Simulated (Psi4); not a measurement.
# TPSS/6-31G(d) (spherical functions) run of C2H7AlO (SMILES C[CH2][AlH][OH])

What is the energy change on altering one bond length of C2H7AlO at TPSS/6-31G* (spherical functions)? 

The calculation is run with Psi4 1.11.

## Step 1: The system as given

The species is C2H7AlO (11 atoms), meant as a singlet with charge 0. SMILES: `C[CH2][AlH][OH]`. The shape is that of a PBE0-D4/def2-TZVP optimisation. This is one conformer, not always the lowest.

Bond lengths: C1–C2 1.529 Å, C2–Al3 1.957 Å, Al3–O4 1.701 Å, C1–H5 1.094 Å, C1–H6 1.094 Å, C1–H7 1.094 Å, C2–H8 1.098 Å, C2–H9 1.098 Å, Al3–H10 1.582 Å, O4–H11 0.956 Å. Some angles: C1–C2–Al3 116.3°, C2–Al3–O4 121.1°, C1–C2–H8 110.2°, C1–C2–H9 110.2°, Al3–C2–H8 107.6°, Al3–C2–H9 107.6°, C2–C1–H5 111.7°, C2–C1–H6 112.3°, C2–C1–H7 111.7°, C2–Al3–H10 123.9°.

## Step 2: Energy and gradient at TPSS/6-31G(d) (spherical functions)

Input file calc.in:

```
memory 2200 MB

molecule {
  C
  C 1 r2
  Al 2 r3 1 a3
  O 3 r4 2 a4 1 d4
  H 1 r5 2 a5 3 d5
  H 1 r6 5 a6 2 d6
  H 1 r7 5 a7 6 d7
  H 2 r8 1 a8 7 d8
  H 2 r9 8 a9 1 d9
  H 3 r10 4 a10 2 d10
  H 4 r11 3 a11 10 d11

  r2 = 1.528512
  r3 = 1.957353
  a3 = 116.27953
  r4 = 1.700583
  a4 = 121.12693
  d4 = -0.38562
  r5 = 1.093905
  a5 = 111.69953
  d5 = 59.81954
  r6 = 1.094218
  a6 = 106.94593
  d6 = -123.22363
  r7 = 1.093836
  a7 = 106.92451
  d7 = -114.28607
  r8 = 1.098417
  a8 = 110.22515
  d8 = 177.34692
  r9 = 1.098413
  a9 = 104.14862
  d9 = 118.22173
  r10 = 1.582401
  a10 = 115.00439
  d10 = -179.94686
  r11 = 0.955872
  a11 = 123.08474
  d11 = -179.94909
  units angstrom
  symmetry c1
}

set puream true
set e_convergence 1e-09
set d_convergence 1e-08
set scf_type pk
set dft_radial_points 99
set dft_spherical_points 590

e_tot = gradient("tpss/6-31G*")
print_variables()
```

Run with:

```console
$ psi4 -n 1 calc.in calc.out
```

calc.out:

```text
[...]
  Running in c1 symmetry.
[...]
  Nuclear repulsion =  154.697817065879235
[...]
  Multiplicity = 1
[...]
  Nalpha       = 20
  Nbeta        = 20
[...]
    Number of basis functions: 74
[...]
   @RKS iter   1:  -397.56947883111422   -2.28831e-01   1.48352e-02 DIIS/ADIIS
[...]
   @RKS iter  12:  -398.13858962956652   -1.87583e-12   3.30477e-09 DIIS
[...]
    Orbital Energies [Eh]
    ---------------------
    Doubly Occupied:
       1A    -55.605729     2A    -18.882349     3A     -9.988339
       4A     -9.971329     5A     -3.965524     6A     -2.540149
       7A     -2.532938     8A     -2.530471     9A     -0.900786
      10A     -0.690559    11A     -0.559367    12A     -0.447771
      13A     -0.395540    14A     -0.380049    15A     -0.332681
      16A     -0.309009    17A     -0.308156    18A     -0.281284
      19A     -0.266178    20A     -0.226910
[...]
  @RKS Final Energy:  -398.13858962956652
   => Energetics <=
    Nuclear Repulsion Energy =            154.6978170658792351
    One-Electron Energy =                -855.5083818672934513
    Two-Electron Energy =                 343.5300087487982523
    DFT Exchange-Correlation Energy =     -40.8580335769505822
    Empirical Dispersion Energy =           0.0000000000000000
    VV10 Nonlocal Energy =                  0.0000000000000000
    Total Energy =                       -398.1385896295665248
[...]
 Multipole Moments:
 ------------------------------------------------------------------------------------
     Multipole            Electronic (a.u.)      Nuclear  (a.u.)        Total (a.u.)
 ------------------------------------------------------------------------------------
 L = 1.  Multiply by 2.5417464519 to convert [e a0] to [Debye]
 Dipole X            :         -0.0100323            0.0065288           -0.0035035
 Dipole Y            :         -5.1572542            5.6165833            0.4593292
 Dipole Z            :          3.6186797           -4.2435028           -0.6248231
 Magnitude           :                                                    0.7754995
[...]
  -Total Gradient:
     Atom            X                  Y                   Z
    ------   -----------------  -----------------  -----------------
       1        0.000048490541    -0.000403131580     0.004750527806
       2       -0.000016111350    -0.001071907276    -0.004596791474
       3       -0.000128396025    -0.006727744418    -0.007171397606
       4       -0.000003864393     0.013441976818    -0.009219033956
       5        0.003498273782     0.001771354325     0.001479703194
       6        0.000003633109    -0.004133765343     0.001699044433
       7       -0.003529172657     0.001781808718     0.001481912466
       8        0.003502290919    -0.002621580629    -0.000840505264
       9       -0.003482351712    -0.002580723500    -0.000857681709
      10        0.000014416192     0.001027275903    -0.002070737641
      11        0.000093147215    -0.000451641549     0.015368062237
[...]
```

It took 40 s on 1 thread of AMD EPYC 9R45 (Zen 5), shared host; peak memory 1.7 GiB.

## Step 3: The distorted shape: the energy at TPSS/6-31G(d) (spherical functions)

Input file job.inp:

```
memory 2200 MB

molecule {
  0 1
  C     -1.497879     0.961830    -0.102296
  C      0.175900     0.388000     0.802000
  Al     1.254500    -0.947900    -0.137800
  O      0.762600    -1.576800    -1.639300
  H     -2.177279     0.120530    -0.267396
  H     -2.048879     1.707430     0.478904
  H     -1.296879     1.405730    -1.081596
  H     -0.049300    -0.010000     1.800700
  H      0.818800     1.256800     0.997900
  H      2.622300    -1.522700     0.412400
  H     -0.043800    -1.310100    -2.077800
  units angstrom
  symmetry c1
}

set globals {
  basis 6-31G*
  reference rks
  puream true
  e_convergence 1e-09
  d_convergence 1e-08
  scf_type pk
  dft_radial_points 99
  dft_spherical_points 590
}

e = energy('tpss')
print_variables()
```

Run with:

```console
$ psi4 job.inp job.out -n 1
```

job.out:

```text
[...]
  Running in c1 symmetry.
[...]
  Nuclear repulsion =  147.506337387437128
[...]
  Multiplicity = 1
[...]
  Nalpha       = 20
  Nbeta        = 20
[...]
    Number of basis functions: 74
[...]
   @RKS iter   1:  -397.60249898772133   -5.77870e-01   1.38257e-02 DIIS/ADIIS
[...]
   @RKS iter  12:  -398.09110170701621   -3.35376e-12   3.84096e-09 DIIS
[...]
    Orbital Energies [Eh]
    ---------------------
    Doubly Occupied:
       1A    -55.607773     2A    -18.879197     3A    -10.010865
       4A     -9.995276     5A     -3.967109     6A     -2.541768
       7A     -2.534606     8A     -2.531983     9A     -0.897633
      10A     -0.641052    11A     -0.585576    12A     -0.445347
      13A     -0.369140    14A     -0.359419    15A     -0.335090
      16A     -0.319684    17A     -0.294688    18A     -0.268975
      19A     -0.263394    20A     -0.232907
[...]
  @RKS Final Energy:  -398.09110170701621
   => Energetics <=
    Nuclear Repulsion Energy =            147.5063373874371280
    One-Electron Energy =                -841.1825864596306701
    Two-Electron Energy =                 336.3150617701469969
    DFT Exchange-Correlation Energy =     -40.7299144049697048
    Empirical Dispersion Energy =           0.0000000000000000
    VV10 Nonlocal Energy =                  0.0000000000000000
    Total Energy =                       -398.0911017070162075
[...]
 Multipole Moments:
 ------------------------------------------------------------------------------------
     Multipole            Electronic (a.u.)      Nuclear  (a.u.)        Total (a.u.)
 ------------------------------------------------------------------------------------
 L = 1.  Multiply by 2.5417464519 to convert [e a0] to [Debye]
 Dipole X            :          4.7073195           -5.3311018           -0.6237823
 Dipole Y            :         -4.4554036            4.9253912            0.4699876
 Dipole Z            :         -1.9135076            1.9874476            0.0739400
 Magnitude           :                                                    0.7845124
[...]
```

Wall time 34 s (1 thread of AMD EPYC 9R45 (Zen 5), shared host); peak memory 1.6 GiB.

## Step 4: Summary of results

Level: TPSS/6-31G* (spherical functions).

```
                                                         quantity          value
                                        first shape: total energy  -398.13859 Eh
                                       first shape: dipole moment         1.97 D
                                         first shape: HOMO energy       -6.17 eV
                                         first shape: LUMO energy       -0.87 eV
                                       first shape: HOMO–LUMO gap        5.31 eV
                            first shape: largest force on an atom     0.838 eV/Å
                                    distorted shape: total energy  -398.09110 Eh
                                   distorted shape: dipole moment         1.99 D
                                     distorted shape: HOMO energy       -6.34 eV
                                     distorted shape: LUMO energy       -0.82 eV
                                   distorted shape: HOMO–LUMO gap        5.51 eV
energy change with the C1–C2 bond stretched from 1.529 to 1.987 Å       1.292 eV
```

**Reading.** With the C1–C2 bond stretched from 1.529 to 1.987 Å the energy rises by 1.29 eV (125 kJ/mol). The first shape isn't relaxed at this level, so the change isn't measured from a minimum. The largest force (first shape) is 0.84 eV/Å: the shape isn't a stationary point for this species at this level.
